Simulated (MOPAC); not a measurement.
# CH7HfNO3 (SMILES C[O][Hf]([NH2])([OH])[OH]) at PM6-DH+

What is the adiabatic ionisation energy of CH7HfNO3 at PM6-DH+? 

The results are computed with MOPAC 23.2.5.

### 1 The molecule

The species is CH7HfNO3 (13 atoms), meant as a singlet with charge 0. SMILES: `C[O][Hf]([NH2])([OH])[OH]`. All atoms were displaced at random from a relaxed shape. The run starts from this shape.

Bond lengths: C1–O2 1.368 Å, O2–Hf3 1.920 Å, Hf3–N4 2.065 Å, Hf3–O5 1.945 Å, Hf3–O6 1.961 Å, C1–H7 1.112 Å, C1–H8 1.097 Å, C1–H9 1.095 Å, N4–H10 0.996 Å, N4–H11 1.007 Å, O5–H12 0.945 Å, O6–H13 0.939 Å. Some angles: C1–O2–Hf3 165.6°, O2–Hf3–N4 110.9°, O2–Hf3–O5 110.1°, O2–Hf3–O6 108.5°, N4–Hf3–O5 106.2°, N4–Hf3–O6 106.0°, O5–Hf3–O6 115.1°, O2–C1–H7 110.1°, O2–C1–H8 111.4°, O2–C1–H9 110.8°.

### 2 A structure relaxation at PM6-DH+

The input, ch7hfno3.mop:

```
PM6-DH+ MULLIK DISP SINGLET BONDS GNORM=0.02 CYCLES=300 THREADS=1 AUX(PRECISION=6)
job CH7HfNO3
C[O][Hf]([NH2])([OH])[OH]
C     -0.134618 +1    -2.057951 +1    -1.257747 +1
O     -0.106695 +1    -0.757173 +1    -0.833635 +1
Hf     0.035137 +1     0.863829 +1     0.185192 +1
N      0.184425 +1     0.456041 +1     2.204322 +1
O      1.660813 +1     1.816206 +1    -0.298060 +1
O     -1.624176 +1     1.885098 +1    -0.037523 +1
H     -1.063029 +1    -2.249854 +1    -1.838831 +1
H      0.715676 +1    -2.284147 +1    -1.913099 +1
H     -0.086141 +1    -2.746193 +1    -0.407087 +1
H      1.029302 +1     0.340751 +1     2.718235 +1
H     -0.594907 +1     0.353674 +1     2.833556 +1
H      2.318736 +1     2.211163 +1    -0.849137 +1
H     -2.377635 +1     2.200634 +1    -0.499749 +1
```

Launch:

```sh
$ mopac ch7hfno3.mop
```

ch7hfno3.out:

```text
MOPAC v23.2.5
PM6-DH+ CALCULATION RESULTS
[...]
 *  GNORM      - EXIT WHEN GRADIENT NORM DROPS BELOW 0.020
[...]
           Empirical Formula: C H7 N O3 Hf  =    13 atoms
      MOLECULAR POINT GROUP   :   Cs
[...]
          *                 WARNING                   *
          *                                           *
[...]
          *              END OF WARNING               *
          *                                           *
[...]
 CYCLE:     1 TIME:   0.008 TIME LEFT:  2.00D  GRAD.:   163.372 HEAT: -217.8306
[...]
 CYCLE:   180 TIME:   0.008 TIME LEFT:  2.00D  GRAD.:     0.018 HEAT: -233.5296
[...]
     SCF FIELD WAS ACHIEVED
[...]
                              SUM =       -233.52960 KCAL/MOL = FINAL HEAT OF FORMATION
          TOTAL ENERGY            =      -1343.67087 EV
          ELECTRONIC ENERGY       =      -4218.07685 EV
          CORE-CORE REPULSION     =       2874.40599 EV
          COSMO AREA              =        148.74 SQUARE ANGSTROMS
          COSMO VOLUME            =        134.96 CUBIC ANGSTROMS
          GRADIENT NORM           =          0.01764          =       0.00489 PER ATOM
          IONIZATION POTENTIAL    =          9.005497 EV
          HOMO LUMO ENERGIES (EV) =         -9.005 -1.364
          NO. OF FILLED LEVELS    =         19
          MOLECULAR WEIGHT        =        259.5612         POINT GROUP:  C1
[...]
                             CARTESIAN COORDINATES
   1    C       -0.203111757    -2.087912095    -1.275354198
   2    O       -0.161059424    -0.826530297    -0.605931339
   3   Hf        0.047147533     0.836348697     0.137523402
   4    N        0.226136547     0.451674181     2.125270012
   5    O        1.585890915     1.834420949    -0.217198217
   6    O       -1.449811537     1.908553721    -0.188023986
   7    H       -1.224247511    -2.488516657    -1.161964301
   8    H        0.037859373    -1.924809571    -2.339979261
   9    H        0.539427690    -2.752612187    -0.803129232
  10    H        0.357880768     1.200005938     2.893316132
  11    H       -0.222808456    -0.370155639     2.659557707
  12    H        2.419246353     2.302581290    -0.424781575
  13    H       -2.223836161     2.455246976    -0.419066433
[...]
              NET ATOMIC CHARGES AND DIPOLE CONTRIBUTIONS
  ATOM NO.   TYPE          CHARGE      No. of ELECS.   s-Pop       p-Pop       d-Pop
    1          C          -0.093879        4.0939     1.09078     3.00310
    2          O          -0.229912        6.2299     1.59905     4.63086
    3         Hf          -0.300597        4.3006     0.69746     0.73663     2.86651
    4          N          -0.221959        5.2220     1.42877     3.79319
    5          O          -0.339272        6.3393     1.55208     4.78719
    6          O          -0.358892        6.3589     1.54855     4.81034
    7          H           0.133119        0.8669     0.86688
    8          H           0.138580        0.8614     0.86142
    9          H           0.134254        0.8657     0.86575
   10          H           0.220829        0.7792     0.77917
   11          H           0.218611        0.7814     0.78139
   12          H           0.348932        0.6511     0.65107
[...]
 DIPOLE           X         Y         Z       TOTAL
 POINT-CHG.    -0.075    -1.889     1.084     2.179
 HYBRID        -0.342     0.666    -0.039     0.749
 SUM           -0.417    -1.223     1.046     1.662
[...]
 * JOB ENDED NORMALLY *
[...]
```

It took 0.99 s on 1 thread of Arm Neoverse N1, shared host.

Step by step:

| step | energy from the first frame kept (eV) | largest force (eV/Å) |
| --- | --- | --- |
| 0 | 0.0000 | 3.3815 |
| 8 | -0.6347 | 0.2122 |
| 16 | -0.6450 | 0.0260 |
| 24 | -0.6455 | 0.0068 |
| 32 | -0.6455 | 0.0054 |
| 40 | -0.6455 | 0.0027 |
| 48 | -0.6455 | 0.0011 |
| 56 | -0.6453 | 0.0884 |
| 64 | -0.6465 | 0.0698 |
| 72 | -0.6604 | 0.2002 |
| 80 | -0.6723 | 0.1599 |
| 88 | -0.6789 | 0.0344 |
| 96 | -0.6798 | 0.0078 |
| 104 | -0.6798 | 0.0028 |
| 112 | -0.6799 | 0.0014 |
| 120 | -0.6799 | 0.0110 |
| 128 | -0.6799 | 0.0038 |
| 136 | -0.6798 | 0.0575 |
| 144 | -0.6799 | 0.1002 |
| 152 | -0.6806 | 0.0245 |
| 160 | -0.6807 | 0.0124 |
| 168 | -0.6808 | 0.0062 |
| 176 | -0.6808 | 0.0019 |
| 179 | -0.6808 | 0.0005 |

After the run. Bond lengths: C1–O2 1.429 Å, O2–Hf3 1.833 Å, Hf3–N4 2.033 Å, Hf3–O5 1.868 Å, Hf3–O6 1.870 Å, C1–H7 1.103 Å, C1–H8 1.104 Å, C1–H9 1.103 Å, N4–H10 1.080 Å, N4–H11 1.078 Å, O5–H12 0.978 Å, O6–H13 0.975 Å. Some angles: C1–O2–Hf3 173.8°, O2–Hf3–N4 103.6°, O2–Hf3–O5 120.1°, O2–Hf3–O6 111.0°, N4–Hf3–O5 102.4°, N4–Hf3–O6 110.4°, O5–Hf3–O6 108.7°, O2–C1–H7 107.4°, O2–C1–H8 108.4°, O2–C1–H9 108.2°.

### 3 The doublet cation: a structure relaxation at PM6-DH+

The input, input.mop:

```
PM6-DH+ CYCLES=300 DOUBLET CHARGE=1 GNORM=0.05 DISP AUX(PRECISION=6) T=10M THREADS=1
CH7HfNO3 optimise

C     -0.203112 +1    -2.087912 +1    -1.275354 +1
O     -0.161059 +1    -0.826530 +1    -0.605931 +1
Hf     0.047148 +1     0.836349 +1     0.137523 +1
N      0.226137 +1     0.451674 +1     2.125270 +1
O      1.585891 +1     1.834421 +1    -0.217198 +1
O     -1.449812 +1     1.908554 +1    -0.188024 +1
H     -1.224248 +1    -2.488517 +1    -1.161964 +1
H      0.037859 +1    -1.924810 +1    -2.339979 +1
H      0.539428 +1    -2.752612 +1    -0.803129 +1
H      0.357881 +1     1.200006 +1     2.893316 +1
H     -0.222808 +1    -0.370156 +1     2.659558 +1
H      2.419246 +1     2.302581 +1    -0.424782 +1
H     -2.223836 +1     2.455247 +1    -0.419066 +1
```

Launch:

```sh
$ mopac input.mop
```

input.out, shortened:

```text
MOPAC v23.2.5
PM6-DH+ CALCULATION RESULTS
[...]
 *  GNORM      - EXIT WHEN GRADIENT NORM DROPS BELOW 0.050
[...]
           Empirical Formula: C H7 N O3 Hf  =    13 atoms
      MOLECULAR POINT GROUP   :   C1
[...]
 CYCLE:     1 TIME:   0.016 TIME LEFT: 10.00M  GRAD.:   142.217 HEAT: -48.26181
[...]
 CYCLE:    95 TIME:   0.008 TIME LEFT:  9.99M  GRAD.:     0.050 HEAT: -67.04663
[...]
     SCF FIELD WAS ACHIEVED
[...]
                              SUM =        -67.04663 KCAL/MOL = FINAL HEAT OF FORMATION
          TOTAL ENERGY            =      -1336.45327 EV
          ELECTRONIC ENERGY       =      -4176.90176 EV
          CORE-CORE REPULSION     =       2840.44849 EV
          COSMO AREA              =        152.32 SQUARE ANGSTROMS
          COSMO VOLUME            =        136.09 CUBIC ANGSTROMS
          GRADIENT NORM           =          0.04992          =       0.01384 PER ATOM
          IONIZATION POTENTIAL    =         14.675052 EV
          ALPHA SOMO LUMO (EV)    =        -14.756 -6.063
          BETA  SOMO LUMO (EV)    =        -14.675 -5.917
          NO. OF ALPHA ELECTRONS  =         19
          NO. OF BETA  ELECTRONS  =         18
          MOLECULAR WEIGHT        =        259.5612         POINT GROUP:  C1
[...]
                             CARTESIAN COORDINATES
[...]
              NET ATOMIC CHARGES AND DIPOLE CONTRIBUTIONS
  ATOM NO.   TYPE          CHARGE      No. of ELECS.   s-Pop       p-Pop       d-Pop
    1          C          -0.105504        4.1055     1.10429     3.00121
    2          O          -0.184247        6.1842     1.61722     4.56703
    3         Hf           0.142062        3.8579     0.55320     0.68304     2.62170
    4          N           0.008480        4.9915     1.48929     3.50223
    5          O          -0.292752        6.2928     1.56927     4.72348
    6          O          -0.292313        6.2923     1.56927     4.72304
    7          H           0.160055        0.8399     0.83995
    8          H           0.165047        0.8350     0.83495
    9          H           0.161498        0.8385     0.83850
   10          H           0.231712        0.7683     0.76829
   11          H           0.231708        0.7683     0.76829
   12          H           0.387051        0.6129     0.61295
[...]
                    (S**2)  =    0.764992
[...]
 * JOB ENDED NORMALLY *
[...]
```

Run time: 0.7 s. Hardware: 1 thread of Arm Neoverse N1, shared host.

Steps, from the record of the run:

| step | energy from the first frame kept (eV) | largest force (eV/Å) |
| --- | --- | --- |
| 0 | 0.0000 | 4.6257 |
| 4 | -0.6239 | 0.9982 |
| 8 | -0.7280 | 0.3195 |
| 12 | -0.7658 | 0.1598 |
| 16 | -0.7885 | 0.0725 |
| 20 | -0.7914 | 0.0281 |
| 24 | -0.7922 | 0.0235 |
| 28 | -0.7933 | 0.0258 |
| 32 | -0.7937 | 0.0121 |
| 36 | -0.7939 | 0.0114 |
| 40 | -0.7940 | 0.0104 |
| 44 | -0.7942 | 0.0161 |
| 48 | -0.7959 | 0.0797 |
| 52 | -0.7989 | 0.1069 |
| 56 | -0.8021 | 0.0294 |
| 60 | -0.8052 | 0.0379 |
| 64 | -0.8105 | 0.0679 |
| 68 | -0.8125 | 0.0794 |
| 72 | -0.8136 | 0.0619 |
| 76 | -0.8141 | 0.0192 |
| 80 | -0.8144 | 0.0079 |
| 84 | -0.8145 | 0.0066 |
| 88 | -0.8146 | 0.0023 |
| 92 | -0.8146 | 0.0020 |
| 94 | -0.8146 | 0.0012 |

After the run. Bond lengths: C1–O2 1.451 Å, O2–Hf3 1.809 Å, Hf3–N4 2.332 Å, Hf3–O5 1.831 Å, Hf3–O6 1.831 Å, C1–H7 1.105 Å, C1–H8 1.107 Å, C1–H9 1.104 Å, N4–H10 1.046 Å, N4–H11 1.046 Å, O5–H12 1.013 Å, O6–H13 1.013 Å. Some angles: C1–O2–Hf3 166.7°, O2–Hf3–N4 103.3°, O2–Hf3–O5 110.7°, O2–Hf3–O6 111.1°, N4–Hf3–O5 110.9°, N4–Hf3–O6 110.7°, O5–Hf3–O6 109.9°, O2–C1–H7 107.6°, O2–C1–H8 108.6°, O2–C1–H9 106.4°.

### 4 Outcome

Level: PM6-DH+.

| quantity | value |
| --- | --- |
| run 1, PM6-DH+: total energy at the end | -49.37899 Eh |
| run 1, PM6-DH+: dipole moment | 1.66 D |
| run 1, PM6-DH+: HOMO energy | -9.01 eV |
| run 1, PM6-DH+: LUMO energy | -1.36 eV |
| run 1, PM6-DH+: HOMO–LUMO gap | 7.64 eV |
| run 1, PM6-DH+: dispersion energy | -3.82 kJ/mol |
| run 1, PM6-DH+: heat of formation | -233.5 kcal/mol |
| doublet cation: total energy at the end | -49.11375 Eh |
| doublet cation: HOMO energy (over α and β) | -14.68 eV |
| doublet cation: LUMO energy (over α and β) | -6.06 eV |
| doublet cation: dispersion energy | -3.65 kJ/mol |
| doublet cation: heat of formation | -67.0 kcal/mol |
| doublet cation: ⟨S²⟩ | 0.765 |
| adiabatic ionisation energy (to the doublet cation, no zero-point term) | 7.219 eV |

**Reading.** The adiabatic ionisation energy (to the doublet cation, no zero-point term) is 7.22 eV (166 kcal/mol). The optimisation (run 1, PM6-DH+) took 179 steps and changed the energy by -0.681 eV. Mulliken charges (run 1, PM6-DH+) run from -0.44 on O6 to +0.37 on H13. The optimisation (doublet cation) took 94 steps and changed the energy by -0.815 eV.
